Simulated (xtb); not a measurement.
**GFN2-xTB run of C4H12AlN (AlEt2(NH2))**

Aim: the vertical singlet–triplet gap of C4H12AlN (AlEt2(NH2)) at GFN2-xTB, from 2 runs. 

The calculation is run with xtb 6.7.1.

15 further runs of the same task are left out: 15 set aside as unsound or not needed.

**1. Starting point**

C4H12AlN: 18 atoms, total charge 0, spin state singlet. SMILES: `C[CH2][Al]([NH2])[CH2]C`. The shape comes from GFN2-xTB, which is rough for such elements, and wasn't checked as a minimum. This is one conformer, not always the lowest.

Some bond lengths: Al1–C2 2.011 Å, C2–C3 1.535 Å, Al1–C9 2.011 Å, C9–C10 1.535 Å, Al1–N16 1.780 Å, C2–H4 1.099 Å, C2–H5 1.099 Å, C3–H6 1.091 Å, C3–H7 1.089 Å, C3–H8 1.089 Å, C9–H11 1.099 Å, C9–H12 1.099 Å, C10–H13 1.091 Å, C10–H14 1.089 Å, C10–H15 1.089 Å, N16–H17 1.013 Å. Some angles: Al1–C2–C3 112.9°, C2–Al1–C9 120.0°, C2–Al1–N16 120.1°, C9–Al1–N16 119.9°, Al1–C9–C10 112.9°, Al1–C2–H4 110.2°, Al1–C2–H5 111.4°, C3–C2–H4 109.0°, C3–C2–H5 108.2°, C2–C3–H6 111.5°.

**2. Energy and forces at GFN2-xTB**

File mol.xyz:

```xyz
18
AlEt2(NH2)
Al    -0.07924    -0.11702     0.01802
C      1.90190    -0.12229     0.36490
C      2.36182    -1.33774     1.18175
H      2.19725     0.79545     0.89309
H      2.47298    -0.10324    -0.57370
H      3.44304    -1.33405     1.32935
H      1.88537    -1.34656     2.16117
H      2.09572    -2.26394     0.67454
C     -1.03952     1.62102    -0.30110
C     -2.25438     1.46997    -1.22735
H     -0.35199     2.36281    -0.73161
H     -1.38218     2.06813     0.64239
H     -2.78302     2.41650    -1.35144
H     -1.94680     1.12109    -2.21219
H     -2.95788     0.74375    -0.82290
N     -0.98387    -1.64945    -0.00971
H     -1.95670    -1.76076    -0.26736
H     -0.62253    -2.56368     0.23214
```

On the command line:

```
$ xtb --json --grad --gfn2 -- mol.xyz | tee run.log
```

Standard output:

```text
* xtb version 6.7.1
[...]
          :  # basis functions                  42          :
[...]
          :  # electrons                        36          :
[...]
          :  Hamiltonian                  GFN2-xTB          :
[...]
          :  net charge                          0          :
          :  unpaired electrons                  0          :
[...]
   *** convergence criteria satisfied after 13 iterations ***
[...]
         ::                     SUMMARY                     ::
         :::::::::::::::::::::::::::::::::::::::::::::::::::::
         :: total energy             -18.650781727378 Eh    ::
         :: gradient norm              0.000302546059 Eh/a0 ::
         :: HOMO-LUMO gap              4.061066677778 eV    ::
         ::.................................................::
         :: SCC energy               -18.911084768736 Eh    ::
         :: -> isotropic ES            0.041958202277 Eh    ::
         :: -> anisotropic ES          0.007623807917 Eh    ::
         :: -> anisotropic XC          0.006964806764 Eh    ::
         :: -> dispersion             -0.009104146442 Eh    ::
         :: repulsion energy           0.260303041358 Eh    ::
         :: add. restraining           0.000000000000 Eh    ::
         :: total charge              -0.000000000000 e     ::
         :::::::::::::::::::::::::::::::::::::::::::::::::::::
[...]
        18        2.0000           -0.3476363              -9.4597 (HOMO)
        19                         -0.1983949              -5.3986 (LUMO)
[...]
     #   Z          covCN         q      C6AA      α(0)
     1  13 Al       2.496     0.280    97.823    20.341
     2   6 C        3.654    -0.158    23.900     7.019
     3   6 C        3.770    -0.091    22.275     6.726
     4   1 H        0.923     0.037     2.495     2.470
     5   1 H        0.923     0.033     2.538     2.491
     6   1 H        0.924     0.024     2.671     2.556
     7   1 H        0.925     0.025     2.655     2.548
     8   1 H        0.925     0.034     2.531     2.488
     9   6 C        3.654    -0.158    23.904     7.020
    10   6 C        3.770    -0.091    22.269     6.725
    11   1 H        0.923     0.037     2.489     2.467
    12   1 H        0.923     0.033     2.543     2.494
    13   1 H        0.924     0.024     2.671     2.556
    14   1 H        0.925     0.025     2.666     2.553
[...]
     #   Z sym  total        # sym  WBO       # sym  WBO       # sym  WBO
 ---------------------------------------------------------------------------
     1  13 Al   3.672 --    16 N    1.293     9 C    0.951     2 C    0.951
     2   6 C    3.925 --     3 C    0.997     1 Al   0.951     5 H    0.930
                             4 H    0.927
     3   6 C    3.997 --     2 C    0.997     6 H    0.984     7 H    0.983
                             8 H    0.979
     4   1 H    0.999 --     2 C    0.927
     5   1 H    0.999 --     2 C    0.930
     6   1 H    0.998 --     3 C    0.984
     7   1 H    0.999 --     3 C    0.983
     8   1 H    0.999 --     3 C    0.979
     9   6 C    3.925 --    10 C    0.997     1 Al   0.951    12 H    0.930
                            11 H    0.927
    10   6 C    3.997 --     9 C    0.997    13 H    0.985    14 H    0.983
[...]
molecular dipole:
                 x           y           z       tot (Debye)
 q only:       -0.172      -0.294      -0.000
   full:       -0.156      -0.263      -0.000       0.777
molecular quadrupole (traceless):
[...]
          | TOTAL ENERGY              -18.650781727378 Eh   |
          | GRADIENT NORM               0.000302546059 Eh/α |
          | HOMO-LUMO GAP               4.061066677778 eV   |
           -------------------------------------------------
[...]
```

Standard error:

```text
normal termination of xtb
```

It took 0.042 s on 1 thread of Intel Xeon Platinum 8375C at 2.90GHz (Ice Lake), shared host.

**3. The triplet**

File geom.xyz:

```xyz
18
start
Al    -0.07924    -0.11702     0.01802
C      1.90190    -0.12229     0.36490
C      2.36182    -1.33774     1.18175
H      2.19725     0.79545     0.89309
H      2.47298    -0.10324    -0.57370
H      3.44304    -1.33405     1.32935
H      1.88537    -1.34656     2.16117
H      2.09572    -2.26394     0.67454
C     -1.03952     1.62102    -0.30110
C     -2.25438     1.46997    -1.22735
H     -0.35199     2.36281    -0.73161
H     -1.38218     2.06813     0.64239
H     -2.78302     2.41650    -1.35144
H     -1.94680     1.12109    -2.21219
H     -2.95788     0.74375    -0.82290
N     -0.98387    -1.64945    -0.00971
H     -1.95670    -1.76076    -0.26736
H     -0.62253    -2.56368     0.23214
```

On the command line:

```
$ xtb geom.xyz --grad --uhf 2 --gfn 2 | tee geom.out
```

Standard output, cut to the lines that bear on the results:

```text
* xtb version 6.7.1
[...]
          :  # basis functions                  42          :
[...]
          :  # electrons                        36          :
[...]
          :  Hamiltonian                  GFN2-xTB          :
[...]
          :  net charge                          0          :
          :  unpaired electrons                  2          :
[...]
   *** convergence criteria satisfied after 20 iterations ***
[...]
         ::                     SUMMARY                     ::
         :::::::::::::::::::::::::::::::::::::::::::::::::::::
         :: total energy             -18.496967725168 Eh    ::
         :: gradient norm              0.073125866203 Eh/a0 ::
         :: HOMO-LUMO gap              1.614663055917 eV    ::
         ::.................................................::
         :: SCC energy               -18.757270766526 Eh    ::
         :: -> isotropic ES            0.025350364477 Eh    ::
         :: -> anisotropic ES          0.006472325303 Eh    ::
         :: -> anisotropic XC          0.009218397960 Eh    ::
         :: -> dispersion             -0.009027992281 Eh    ::
         :: repulsion energy           0.260303041358 Eh    ::
         :: add. restraining           0.000000000000 Eh    ::
         :: total charge               0.000000000013 e     ::
         :::::::::::::::::::::::::::::::::::::::::::::::::::::
[...]
        19        1.0000           -0.2017911              -5.4910 (HOMO)
        20                         -0.1424533              -3.8764 (LUMO)
[...]
molecular dipole:
                 x           y           z       tot (Debye)
 q only:        0.062       0.106      -0.003
   full:        0.087       0.150      -0.002       0.440
molecular quadrupole (traceless):
[...]
          | TOTAL ENERGY              -18.496967725168 Eh   |
          | GRADIENT NORM               0.073125866203 Eh/α |
          | HOMO-LUMO GAP               1.614663055917 eV   |
           -------------------------------------------------
[...]
```

Standard error:

```text
normal termination of xtb
```

Run time: 0.046 s. Hardware: 1 thread of Intel Xeon Platinum 8375C at 2.90GHz (Ice Lake), shared host.

**4. Results**

Level: GFN2-xTB.

| quantity | value |
| --- | --- |
| singlet: total energy | -18.65078 Eh |
| singlet: dipole moment | 0.78 D |
| singlet: HOMO energy | -9.46 eV |
| singlet: LUMO energy | -5.40 eV |
| singlet: HOMO–LUMO gap | 4.06 eV |
| singlet: dispersion energy | -23.90 kJ/mol |
| singlet: largest force on an atom | 0.007 eV/Å |
| singlet: mean polarisability (D4 model) | 84.8 bohr³ |
| triplet: total energy | -18.49697 Eh |
| triplet: dipole moment | 0.44 D |
| triplet: HOMO energy (partly filled) | -5.49 eV |
| triplet: LUMO energy | -3.88 eV |
| triplet: dispersion energy | -23.70 kJ/mol |
| triplet: largest force on an atom | 2.464 eV/Å |
| triplet: mean polarisability (D4 model) | 84.5 bohr³ |
| vertical energy of the triplet above the singlet | 4.185 eV |

**Reading.** The method runs without spin polarisation, so open shells lack the exchange term that lowers high spin: such gaps come out too high and can have the wrong sign. At this shape the triplet lies 4.19 eV (404 kJ/mol) above the singlet. Mulliken charges (singlet) run from -0.42 on N16 to +0.28 on Al1.
